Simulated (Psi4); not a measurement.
# GeHF2 (SMILES [F][GeH][F]) at USCS-OMP2/DZVP (fitted SCF)

Aim: the energy difference between two shapes of GeHF2 at USCS-OMP2/DZVP (fitted SCF), from 2 runs. 

Program for the calculation: Psi4 1.11.

1 further run of the same task is left out (set aside as unsound or not needed).

### 1 The molecule

The species is GeHF2 (4 atoms), meant as a doublet with charge 0. As SMILES, `[F][GeH][F]`. The coordinates come from a PBE0-D4/def2-TZVP relaxation.

Bond lengths: F1–Ge2 1.732 Å, Ge2–F3 1.732 Å, Ge2–H4 1.564 Å. Angles: F1–Ge2–F3 103.8°, F1–Ge2–H4 106.9°, F3–Ge2–H4 107.0°.

### 2 The energy at USCS-OMP2/DZVP (fitted SCF)

input.inp reads:

```
memory 1600 mb

molecule {
  0 2
  F
  Ge 1 r2
  F 2 r3 1 a3
  H 2 r4 3 a4 1 d4

  r2 = 1.732433
  r3 = 1.732394
  a3 = 103.8318
  r4 = 1.563799
  a4 = 106.95246
  d4 = -112.88525
}

set reference uhf
set scf_type df
set mp2_type conv

energy('scs-omp2/DZVP')
```

The run is started by

```console
$ psi4 -i input.inp -o input.out -n 1
```

input.out:

```text
Psi4 1.11 release

   => Loading Basis Set <=

    Name: DZVP
    Role: ORBITAL
    Keyword: BASIS

         ---------------------------------------------------------
                                   SCF
                              UHF Reference
                        1 Threads,   1525 MiB Core
         ---------------------------------------------------------

  ==> Geometry <==

    Molecular point group: c1
    Full point group: C1

    Geometry (in Angstrom), charge = 0, multiplicity = 2:

       Center              X                  Y                   Z               Mass
    ------------   -----------------  -----------------  -----------------  -----------------
         F           -0.012299103092     0.277810150138    -1.514718965279    18.998403162730
         GE          -0.012299103092     0.277810150138     0.217714034721    73.921177761000
         F           -0.012299103092    -1.404347439554     0.631881651366    18.998403162730
         H            1.365803368708     0.859629481631     0.673550798400     1.007825032230

  Running in c1 symmetry.

  Rotational constants: A =      0.53067  B =      0.23263  C =      0.16757 [cm^-1]
  Rotational constants: A =  15909.00341  B =   6974.04310  C =   5023.51416 [MHz]
  Nuclear repulsion =  206.082057085436048

  Charge       = 0
  Multiplicity = 2
  Electrons    = 51
  Nalpha       = 26
  Nbeta        = 25

  ==> Algorithm <==

  SCF Algorithm Type is DF.
  DIIS enabled.
  MOM disabled.
  Fractional occupation disabled.
  Guess Type is SAD.
  Energy threshold   = 1.00e-08
  Density threshold  = 1.00e-08
  Integral threshold = 1.00e-12

  ==> Primary Basis <==

  Basis Set: DZVP
    Blend: DZVP
    Number of shells: 25
    Number of basis functions: 57
    Number of Cartesian functions: 61
    Spherical Harmonics?: true
    Max angular momentum: 2

   => Loading Basis Set <=

    Name: (DZVP AUX)
    Role: JKFIT
    Keyword: DF_BASIS_SCF

  ==> Integral Setup <==

  DFHelper Memory: AOs need 0.013 GiB; user supplied 1.118 GiB.
  SCF_SUBTYPE=INCORE selected. In-core MEM_DF algorithm will be used.
  Using in-core AOs.

  ==> MemDFJK: Density-Fitted J/K Matrices <==

    J tasked:                   Yes
    K tasked:                   Yes
    wK tasked:                   No
    Memory [MiB]:              1144
    Algorithm:                 Core
    Schwarz Cutoff:           1E-12
    Mask sparsity (%):       0.6771
    Fitting Condition:        1E-10

   => Auxiliary Basis Set <=

  Basis Set: (DZVP AUX)
    Blend: DGAUSS-DZVP-MIX
    Number of shells: 116
    Number of basis functions: 438
    Number of Cartesian functions: 577
    Spherical Harmonics?: true
    Max angular momentum: 5

  Minimum eigenvalue in the overlap matrix is 4.2392527038E-02.
  Reciprocal condition number of the overlap matrix is 1.2667911581E-02.
    Using symmetric orthogonalization.

  ==> Pre-Iterations <==

  SCF Guess: Superposition of Atomic Densities via on-the-fly atomic UHF (no occupation information).

   -------------------------
    Irrep   Nso     Nmo
   -------------------------
     A         57      57
   -------------------------
    Total      57      57
   -------------------------

  ==> Iterations <==

                           Total Energy        Delta E     RMS |[F,P]|

   @DF-UHF iter SAD: -2269.57286031471722   -2.26957e+03   0.00000e+00
   @DF-UHF iter   1: -2274.01544220708274   -4.44258e+00   1.49700e-02 DIIS/ADIIS
   @DF-UHF iter   2: -2274.35408334393378   -3.38641e-01   2.93338e-03 DIIS/ADIIS
   @DF-UHF iter   3: -2274.36542733965007   -1.13440e-02   6.38811e-04 DIIS/ADIIS
   @DF-UHF iter   4: -2274.36672795388904   -1.30061e-03   3.61786e-04 DIIS/ADIIS
   @DF-UHF iter   5: -2274.36705968438582   -3.31730e-04   1.05321e-04 DIIS/ADIIS
   @DF-UHF iter   6: -2274.36712541535644   -6.57310e-05   3.47730e-05 DIIS
   @DF-UHF iter   7: -2274.36713314736789   -7.73201e-06   1.10674e-05 DIIS
   @DF-UHF iter   8: -2274.36713387296822   -7.25600e-07   3.42320e-06 DIIS
   @DF-UHF iter   9: -2274.36713394832213   -7.53539e-08   1.33329e-06 DIIS
   @DF-UHF iter  10: -2274.36713396379992   -1.54778e-08   3.75687e-07 DIIS
   @DF-UHF iter  11: -2274.36713396513869   -1.33878e-09   1.20282e-07 DIIS
   @DF-UHF iter  12: -2274.36713396526284   -1.24146e-10   5.57654e-08 DIIS
   @DF-UHF iter  13: -2274.36713396528148   -1.86446e-11   3.16017e-08 DIIS
   @DF-UHF iter  14: -2274.36713396528694   -5.45697e-12   1.20171e-08 DIIS
   @DF-UHF iter  15: -2274.36713396529012   -3.18323e-12   4.96200e-09 DIIS
  Energy and wave function converged.

  ==> Post-Iterations <==

   @Spin Contamination Metric:   8.135606803E-03
   @S^2 Expected:                7.500000000E-01
   @S^2 Observed:                7.581356068E-01
   @S   Expected:                5.000000000E-01
   @S   Observed:                5.000000000E-01

    Orbital Energies [Eh]
    ---------------------

    Alpha Occupied:

       1A   -405.438309     2A    -52.332601     3A    -46.451493
       4A    -46.449428     5A    -46.448994     6A    -26.256351
       7A    -26.256338     8A     -7.355739     9A     -5.333614
      10A     -5.330701    11A     -5.328005    12A     -1.791725
      13A     -1.783616    14A     -1.776386    15A     -1.774937
      16A     -1.773854    17A     -1.574989    18A     -1.552482
      19A     -0.803036    20A     -0.684926    21A     -0.677679
      22A     -0.669999    23A     -0.646729    24A     -0.626707
      25A     -0.581930    26A     -0.408797

    Alpha Virtual:

      27A      0.091600    28A      0.108002    29A      0.170456
      30A      0.244871    31A      0.307042    32A      0.330547
      33A      0.382032    34A      0.503319    35A      0.510048
      36A      0.580349    37A      0.652211    38A      0.716387
      39A      0.990207    40A      1.029602    41A      1.061736
      42A      1.066956    43A      1.103592    44A      1.173507
      45A      1.196268    46A      2.170047    47A      2.252436
      48A      2.543892    49A      2.561872    50A      2.571259
      51A      2.579258    52A      2.596553    53A      2.651372
      54A      2.673984    55A      2.768552    56A      2.919494
      57A      2.940429

    Beta Occupied:

       1A   -405.435623     2A    -52.330023     3A    -46.448442
       4A    -46.448191     5A    -46.446839     6A    -26.252323
       7A    -26.252310     8A     -7.348443     9A     -5.328660
      10A     -5.326886    11A     -5.320464    12A     -1.788749
      13A     -1.779757    14A     -1.770798    15A     -1.770611
      16A     -1.769062    17A     -1.563706    18A     -1.541718
      19A     -0.769686    20A     -0.667738    21A     -0.667411
      22A     -0.648068    23A     -0.629534    24A     -0.623016
      25A     -0.540893

    Beta Virtual:

      26A     -0.008711    27A      0.110551    28A      0.125444
      29A      0.194920    30A      0.284136    31A      0.335394
      32A      0.353735    33A      0.406568    34A      0.547161
      35A      0.548911    36A      0.605957    37A      0.671165
      38A      0.725144    39A      0.995714    40A      1.036404
      41A      1.068721    42A      1.080172    43A      1.107362
      44A      1.179829    45A      1.230014    46A      2.174271
      47A      2.256805    48A      2.546396    49A      2.563904
      50A      2.574995    51A      2.582212    52A      2.598684
      53A      2.657458    54A      2.679615    55A      2.773994
      56A      2.925191    57A      2.945568

    Final Occupation by Irrep:
              A
    DOCC [    25 ]
    SOCC [     1 ]
    NA   [    26 ]
    NB   [    25 ]

  @DF-UHF Final Energy: -2274.36713396529012

   => Energetics <=

    Nuclear Repulsion Energy =            206.0820570854360483
    One-Electron Energy =               -3581.3200672760212910
    Two-Electron Energy =                1100.8708762252952056
    Total Energy =                      -2274.3671339652901224

  UHF NO Occupations:
  HONO-2 :   24  A 1.9995617
  HONO-1 :   25  A 1.9967311
  HONO-0 :   26  A 1.0000000
  LUNO+0 :   27  A 0.0032689
  LUNO+1 :   28  A 0.0004383
  LUNO+2 :   29  A 0.0002592
  LUNO+3 :   30  A 0.0000407

Computation Completed

Properties will be evaluated at   0.000000,   0.000000,   0.000000 [a0]

Properties computed using the SCF density matrix

 Multipole Moments:

 ------------------------------------------------------------------------------------
     Multipole            Electronic (a.u.)      Nuclear  (a.u.)        Total (a.u.)
 ------------------------------------------------------------------------------------

 L = 1.  Multiply by 2.5417464519 to convert [e a0] to [Debye]
 Dipole X            :         -1.4204883            1.4188975           -0.0015908
 Dipole Y            :          1.7479859           -0.7356351            1.0123508
 Dipole Z            :          1.3700721           -0.5766233            0.7934487
 Magnitude           :                                                    1.2862416

 ------------------------------------------------------------------------------------

	total time  =          1 seconds =       0.02 minutes
 MINTS: Wrapper to libmints.

   Calculation information:
      Number of threads:                 1
      Number of atoms:                   4
      Number of AO shells:              25
      Number of SO shells:              25
      Number of primitives:             66
      Number of atomic orbitals:        61
      Number of basis functions:        57

      Number of irreps:                  1
      Integral cutoff                 1.00e-12
      Number of functions per irrep: [  57 ]

 OEINTS: Overlap, kinetic, potential, dipole, and quadrupole integrals
         stored in file 35.

      Computing two-electron integrals...done
      Computed 658313 non-zero two-electron integrals.
        Stored in file 33.

  Module OCC Options:
  ----------------------------------------------------------------------------
  ACTIVE                        => (empty)
  BASIS_RELATIVISTIC            => (empty)
  BENCH                         => (empty)
  CACHELEVEL                    => (empty)
  CCL_ENERGY                    => (empty)
  CC_MAXITER                    => (empty)
  CC_TYPE                       => (empty)
  CEPA_OS_SCALE                 => (empty)
  CEPA_SOS_SCALE                => (empty)
  CEPA_SS_SCALE                 => (empty)
  CEPA_TYPE                     => (empty)
  CI_TYPE                       => (empty)
  CUBEPROP_BASIS_FUNCTIONS      => (empty)
  CUBEPROP_FILEPATH             => (empty)
  CUBEPROP_ISOCONTOUR_THRESHOLD => (empty)
  CUBEPROP_ORBITALS             => (empty)
  CUBEPROP_TASKS                => (empty)
  CUBIC_BASIS_TOLERANCE         => (empty)
  CUBIC_BLOCK_MAX_POINTS        => (empty)
  CUBIC_GRID_OVERAGE            => (empty)
  CUBIC_GRID_SPACING            => (empty)
  CUTOFF                        => (empty)
  DDX                           => (empty)
  DEBUG                         => (empty)
  DERTYPE                       => (empty)
  DF_BASIS_CC                   => (empty)
  DIE_IF_NOT_CONVERGED          => (empty)
  DIIS_MAX_VECS                 => (empty)
  DIIS_MIN_VECS                 => (empty)
  DKH_ORDER                     => (empty)
  DOCC                          => (empty)
  DO_DIIS                       => (empty)
  DO_LEVEL_SHIFT                => (empty)
  DO_SCS                        => (empty)
  DO_SOS                        => (empty)
  E3_SCALE                      => (empty)
  EA_POLES                      => (empty)
  EKT_EA                        => (empty)
  EKT_IP                        => (empty)
  EP_EA_POLES                   => (empty)
  EP_IP_POLES                   => (empty)
  EP_MAXITER                    => (empty)
  EXTERNAL_POTENTIAL_SYMMETRY   => (empty)
  E_CONVERGENCE                 => 1e-06           !
  FREEZE_CORE                   => (empty)
  FREEZE_CORE_POLICY            => (empty)
  FROZEN_DOCC                   => (empty)
  FROZEN_UOCC                   => (empty)
  INTEGRAL_PACKAGE              => (empty)
  IP_POLES                      => (empty)
  LEVEL_SHIFT                   => (empty)
  LITERAL_CFOUR                 => (empty)
  LS_THC_BASIS_TOLERANCE        => (empty)
  LS_THC_DF                     => (empty)
  LS_THC_PRUNING_SCHEME         => (empty)
  LS_THC_RADIAL_POINTS          => (empty)
  LS_THC_SPHERICAL_POINTS       => (empty)
  LS_THC_S_EPSILON              => (empty)
  LS_THC_WEIGHTS_TOLERANCE      => (empty)
  MAT_NUM_COLUMN_PRINT          => (empty)
  MAX_MOGRAD_CONVERGENCE        => (empty)
  MAX_RADIAL_MOMENT             => (empty)
  MBIS_D_CONVERGENCE            => (empty)
  MBIS_MAXITER                  => (empty)
  MBIS_PRUNING_SCHEME           => (empty)
  MBIS_RADIAL_POINTS            => (empty)
  MBIS_SPHERICAL_POINTS         => (empty)
  MOGRAD_DAMPING                => (empty)
  MOLDEN_WITH_VIRTUAL           => (empty)
  MO_MAXITER                    => (empty)
  MO_READ                       => (empty)
  MO_STEP_MAX                   => (empty)
  MO_WRITE                      => (empty)
  MP2_OS_SCALE                  => (empty)
  MP2_SOS_SCALE                 => (empty)
  MP2_SOS_SCALE2                => (empty)
  MP2_SS_SCALE                  => (empty)
  MP2_TYPE                      => CONV            !
  MP_TYPE                       => (empty)
  NAT_ORBS                      => (empty)
  NUM_FROZEN_DOCC               => (empty)
  NUM_FROZEN_UOCC               => (empty)
  NUM_GPUS                      => (empty)
  OCC_ORBS_PRINT                => (empty)
  OEPROP                        => (empty)
  OPT_METHOD                    => (empty)
  ORBITAL_OPTIMIZER_PACKAGE     => (empty)
  ORB_OPT                       => TRUE            !
  ORB_RESP_SOLVER               => (empty)
  ORTH_TYPE                     => (empty)
  OS_SCALE                      => (empty)
  PARENT_SYMMETRY               => (empty)
  PCG_BETA_TYPE                 => (empty)
  PCG_CONVERGENCE               => (empty)
  PCG_MAXITER                   => (empty)
  PCM                           => (empty)
  PE                            => (empty)
  PRINT                         => (empty)
  PRINT_NOONS                   => (empty)
  PROPERTIES                    => (empty)
  PROPERTIES_ORIGIN             => (empty)
  PUREAM                        => (empty)
  QC_MODULE                     => (empty)
  RAS1                          => (empty)
  RAS2                          => (empty)
  RAS3                          => (empty)
  RAS4                          => (empty)
  RELATIVISTIC                  => (empty)
  RELAXED                       => (empty)
  REMP_A                        => (empty)
  RESTRICTED_DOCC               => (empty)
  RESTRICTED_UOCC               => (empty)
  RMS_MOGRAD_CONVERGENCE        => (empty)
  R_CONVERGENCE                 => (empty)
  SCF_TYPE                      => DF              !
  SCREENING                     => (empty)
  SCS_TYPE                      => (empty)
  SOCC                          => (empty)
  SOS_TYPE                      => (empty)
  SPIN_SCALE_TYPE               => SCS             !
  SS_SCALE                      => (empty)
  SYMMETRIZE                    => (empty)
  TPDM_ABCD_TYPE                => (empty)
  WFN                           => (empty)
  WFN_TYPE                      => OMP2            !
  WRITER_FILE_LABEL             => (empty)
  ZORA_BASIS_TOLERANCE          => (empty)
  ZORA_NR_DEBUG                 => (empty)
  ZORA_PRUNING_SCHEME           => (empty)
  ZORA_RADIAL_POINTS            => (empty)
  ZORA_SPHERICAL_POINTS         => (empty)

 ==============================================================================
 ==============================================================================
 ==============================================================================

                             OMP2 (OO-MP2)

 ==============================================================================
 ==============================================================================
 ==============================================================================

	For this energy convergence, default RMS orbital gradient is:     3.16e-07
	For this energy convergence, default MAX orbital gradient is:     2.00e-06
	MO spaces per irreps...

	IRREP   FC   AOCC  BOCC  AVIR    BVIR  FV
	==========================================
	   A     0    26    25    31     32     0
	==========================================

	Computing MP2 energy using SCF MOs (Canonical MP2)...
	==============================================================================
	Nuclear Repulsion Energy (a.u.)    :   206.08205708543605
	SCF Energy (a.u.)                  : -2274.36713396529012
	REF Energy (a.u.)                  : -2274.36727896046841
	Alpha-Alpha Contribution (a.u.)    :    -0.06333051343820
	Alpha-Beta Contribution (a.u.)     :    -0.31889425524721
	Beta-Beta Contribution (a.u.)      :    -0.06299896512902
	Scaled_SS Correlation Energy (a.u.):    -0.04210982618907
	Scaled_OS Correlation Energy (a.u.):    -0.38267310629665
	SCS-MP2 Total Energy (a.u.)        : -2274.79206189295428
	SOS-MP2 Total Energy (a.u.)        : -2274.78184149228991
	SCSN-MP2 Total Energy (a.u.)       : -2274.58961884274640
	SCS-MP2-VDW Total Energy (a.u.)    : -2274.83862834646834
	SOS-PI-MP2 Total Energy (a.u.)     : -2274.81373091781461
	MP2 Correlation Energy (a.u.)      :    -0.44522373381442
	MP2 Total Energy (a.u.)            : -2274.81250269428301
	==============================================================================

	Number of alpha independent-pairs:806
	Number of beta independent-pairs :800

 ==============================================================================
 ================ Performing OMP2 iterations... ===============================
 ==============================================================================
	            Minimizing MP2-L Functional
	            ---------------------------
 Iter       E_total           DE           RMS MO Grad      MAX MO Grad      RMS T2
 ----    ---------------    ----------     -----------      -----------     ----------
   1     -2274.8181566112     -5.65e-03       3.08e-03         2.54e-02        2.57e-08
   2     -2274.8196668352     -1.51e-03       2.18e-03         2.18e-02        3.33e-09
   3     -2274.8206041170     -9.37e-04       5.37e-04         6.47e-03        6.58e-09
   4     -2274.8209048227     -3.01e-04       1.22e-04         2.34e-03        2.41e-09
   5     -2274.8209237278     -1.89e-05       8.97e-05         1.89e-03        1.02e-09
   6     -2274.8209351567     -1.14e-05       2.87e-05         4.07e-04        4.46e-10
   7     -2274.8209361991     -1.04e-06       1.72e-05         2.83e-04        1.70e-10
   8     -2274.8209366217     -4.23e-07       6.16e-06         8.09e-05        8.22e-11
   9     -2274.8209366652     -4.35e-08       2.97e-06         5.93e-05        2.86e-11
  10     -2274.8209366772     -1.20e-08       1.70e-06         1.75e-05        1.79e-11
  11     -2274.8209366796     -2.34e-09       7.46e-07         1.21e-05        7.48e-12
  12     -2274.8209366803     -7.19e-10       3.14e-07         4.38e-06        2.93e-12
  13     -2274.8209366803     -7.09e-11       1.55e-07         2.78e-06        2.65e-12
  14     -2274.8209366804     -3.27e-11       6.86e-08         1.25e-06        1.05e-12

 ==============================================================================
 ======================== OMP2 ITERATIONS ARE CONVERGED =======================
 ==============================================================================

	Computing MP2 energy using optimized MOs...
	==============================================================================
	Nuclear Repulsion Energy (a.u.)    :   206.08205708543605
	SCF Energy (a.u.)                  : -2274.36713396529012
	REF Energy (a.u.)                  : -2274.35753084921816
	Alpha-Alpha Contribution (a.u.)    :    -0.06624780573638
	Alpha-Beta Contribution (a.u.)     :    -0.33081908023693
	Beta-Beta Contribution (a.u.)      :    -0.06633894528266
	Scaled_SS Correlation Energy (a.u.):    -0.04419558367302
	Scaled_OS Correlation Energy (a.u.):    -0.39698289628432
	SCS-MP2 Total Energy (a.u.)        : -2274.79870932917584
	SOS-MP2 Total Energy (a.u.)        : -2274.75451374550266
	SCSN-MP2 Total Energy (a.u.)       : -2274.59088353101197
	SCS-MP2-VDW Total Energy (a.u.)    : -2274.84727264743105
	SOS-PI-MP2 Total Energy (a.u.)     : -2274.82067756154993
	MP2 Correlation Energy (a.u.)      :    -0.46340583125598
	MP2 Total Energy (a.u.)            : -2274.82093668047401
	==============================================================================

	==============================================================================
	================ OMP2 FINAL RESULTS ==========================================
	==============================================================================
	Nuclear Repulsion Energy (a.u.)    :   206.08205708543605
	SCF Energy (a.u.)                  : -2274.36713396529012
	REF Energy (a.u.)                  : -2274.35753084921816
	SCS-OMP2 Total Energy (a.u.)       : -2274.79870932917584
	SOS-OMP2 Total Energy (a.u.)       : -2274.75451374550266
	OMP2 Correlation Energy (a.u.)     :    -0.45380271508884
	Eomp2 - Eref (a.u.)                :    -0.46340583116080
	OMP2 Total Energy (a.u.)           : -2274.82093668037896
	==============================================================================

	total time  =         32 seconds =       0.53 minutes

    Psi4 run time: 0:00:34.53
```

It took 36 s on 1 thread of Intel Xeon Platinum 8259CL at 2.50GHz (Skylake/Cascade Lake), shared host; peak memory 0.26 GiB.

(Part 1 of 2 ends here.)
